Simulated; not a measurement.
# C2H4OSiTe, SMILES O[SiH]1C=C1[TeH]: a ladder of methods at one geometry

Program: the Python package of the program (0.2.0).

Run as a notebook:

In [1]:
```python
from pathlib import Path

import dft
from ase import Atoms
import numpy as np

atoms = Atoms(["O", "Si", "C", "C", "Te", "H", "H", "H", "H"], positions=[
    (-0.124, -0.3374, 1.9804),
    (0.7535, 0.2063, 0.616),
    (0.6226, -0.9976, -0.6278),
    (-0.0287, 0.2203, -0.886),
    (-1.4022, 1.2445, -2.2032),
    (-0.1616, 0.5026, 2.5781),
    (2.211, 0.5141, 0.8047),
    (0.9865, -1.9736, -0.9472),
    (-2.7686, 0.5745, -1.3322),
])
system = dft.Crystal.molecule_from_ase(atoms)
```

In [2]:
```python
base = system.calculation().basis(gaussian="def2-SVP")
```

In [3]:
```python
print("functional    E (Ha)        dipole (D)   HOMO (eV)  LUMO (eV)")
for name in ["pbe", "cam_b3lyp", "hf", "r2scan", "lda"]:
    rep = base.functional(name).forces().orbitals().run(runs_dir="runs").report
    lines = Path(rep["orbitals_path"]).read_text().splitlines()
    field_of = lambda key: [line.split("=")[1].strip() for line in lines if line.startswith(key)]
    orbitals = [(27.211386 * float(e), s, float(n)) for e, s, n in zip(field_of("Ene="), field_of("Spin="), field_of("Occup="))]
    homo = max(e for e, _, n in orbitals if n > 0.5)
    lumo = min(e for e, _, n in orbitals if n < 0.5)
    dipole = 4.803205 * np.linalg.norm(rep["charge_distribution"]["dipole_moment_e_ang"])
    print(f"{name:10s} {rep['free_energy_ev'] / 27.211386246:14.6f} {dipole:9.3f} {homo:11.3f} {lumo:10.3f}")
```
```text
functional    E (Ha)        dipole (D)   HOMO (eV)  LUMO (eV)
pbe           -710.720571     1.391      -4.955     -2.311
cam_b3lyp     -710.975179     1.573      -7.252     -0.186
hf            -708.535273     1.860      -8.373      2.060
r2scan        -711.048512     1.500      -5.229     -2.193
lda           -708.246031     1.395      -5.074     -2.499
```

Notes:
- Total energies depend on the basis set; only differences at equal settings carry meaning.
- The geometry is a force-field or estimated start, not a minimum of this method, and the basis set is short of its limit. A lower total doesn't mark the better method: functionals have no common bound, and MP2 and coupled cluster aren't variational.
- def2 sets replace the cores of elements past krypton by effective core potentials.
- Levels such as HOMO and LUMO are orbital energies: with these approximate functionals they aren't the ionisation energy and electron affinity, and their gap isn't the fundamental gap.
- Wall time of the script: 14 s on 1 thread of Intel(R) Xeon(R) 6975P-C (Granite Rapids) (shared host), peak memory 0.35 GiB.

(Lines on the test bed's own set-up are left out of the output.)
